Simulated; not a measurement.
# TiNbB8: one candidate of a structure search

The task: take a trial cell of TiNbB8 to zero force and stress.

Computed with an electronic-structure code (DFT PBE+D3(BJ), scalar-relativistic, plane waves, PAW, unless a step's input says otherwise).

### Step 1. Starting point

The structure is hexagonal, space group P-6m2 (No. 187). Conventional cell: a = 3.105 Å, b = 3.105 Å, c = 12.530 Å, α = 90.00°, β = 90.00°, γ = 120.00°. Around Ti (site symmetry -6m2) lie 12 B at 2.40 Å. Nb (site symmetry -6m2) has 12 B at 2.41 Å in its first shell of neighbours. Around B (site symmetry 3m) lie 3 B at 1.79 Å and 3 Nb at 2.41 Å. B (site symmetry 3m) is surrounded by 3 B at 1.79 Å and 3 Ti at 2.40 Å.

As a file:

```
CELL_PARAMETERS angstrom
3.10508 0.00000 0.00000
-1.55254 2.68908 0.00000
0.00000 0.00000 12.53049
ATOMIC_POSITIONS crystal
Ti 0.33333 0.66667 0.50000
Nb 0.00000 0.00000 0.00000
B 0.33333 0.66667 0.87189
B 0.66667 0.33333 0.87189
B 0.33333 0.66667 0.12811
B 0.66667 0.33333 0.12811
B 0.66667 0.33333 0.37231
B 0.00000 0.00000 0.37231
B 0.66667 0.33333 0.62769
B 0.00000 0.00000 0.62769
```

The cell is invented: two kinds of sheet stacked in turn (P-6m2, No. 187). Its size is a rough estimate.

### Step 2. Probe: one point on a coarse mesh

Input file input.yaml:

```yaml
crystal:
  lattice:
    - [3.10508197, 0.0, 0.0]
    - [-1.55254098, 2.68907986, 0.0]
    - [0.0, 0.0, 12.5304918]
  atoms:
    - { symbol: Ti, position: [0.33333333, 0.66666667, 0.5] }
    - { symbol: Nb, position: [0.0, 0.0, 0.0] }
    - { symbol: B, position: [0.33333333, 0.66666667, 0.87189283] }
    - { symbol: B, position: [0.66666667, 0.33333333, 0.87189283] }
    - { symbol: B, position: [0.33333333, 0.66666667, 0.12810717] }
    - { symbol: B, position: [0.66666667, 0.33333333, 0.12810717] }
    - { symbol: B, position: [0.66666667, 0.33333333, 0.37231148] }
    - { symbol: B, position: [0.0, 0.0, 0.37231148] }
    - { symbol: B, position: [0.66666667, 0.33333333, 0.62768852] }
    - { symbol: B, position: [0.0, 0.0, 0.62768852] }
basis:
  ecutwfc: 420
kpoints:
  mp_grid: { grid: [6, 6, 2] }
hamiltonian:
  xc: pbe
  dispersion: d3bj
scf:
  occupations: { method: gaussian, width: 0.1 }
  lower_state_search: "off"
output:
  forces: true
  stress: true
  eigenvalues: true
```

The run is started by

```
$ dft run input.yaml --threads 1 --pin off --max-ram 2560MiB --backend cpu --events-out ev --progress --plain --runs-dir out
```

Log (excerpt; [...] marks lines left out):

```text
[...]
SCF converged after 9 iterations
Free energy (F): -8302.206491 eV
[...]
E sigma→0 (E₀):  -8302.183091 eV
Entropy (-TS):   -0.046799 eV (-4.680 meV/atom)
Fermi energy:    9.468224 eV
[...]
--- Forces (eV/Å), atoms counted from 1 ---
  atom   1  Ti     0.00000000     0.00000000     0.00000000
  atom   2  Nb    -0.00000000     0.00000000     0.00000000
  atom   3  B     -0.00000000    -0.00000000    -0.04426821
  atom   4  B      0.00000000     0.00000000    -0.42051754
  atom   5  B     -0.00000000    -0.00000000     0.04426821
  atom   6  B      0.00000000     0.00000000     0.42051754
  atom   7  B      0.00000000    -0.00000000     0.17595691
  atom   8  B      0.00000000     0.00000000     0.71941311
[...]
--- Stress (GPa, compression-positive) ---
      -16.377516       0.000000       0.000000
        0.000000     -16.377516       0.000000
        0.000000       0.000000     -11.648225
  P = ⅓ Tr σ = -14.8011 GPa (-148.011 kbar)
--- Band table (eV; the first three rows and the last of 14) ---
[...]
```

Wall time 9.8 s (1 thread of Intel Xeon at 2.50GHz (Skylake/Cascade Lake), shared host); peak memory 0.38 GiB.

From the probe: pressure -14.8 GPa, largest force 0.72 eV/Å, gap on this mesh none (metal). A guess like this is first relaxed loosely on the coarse mesh.

[end of part 1 of 4]
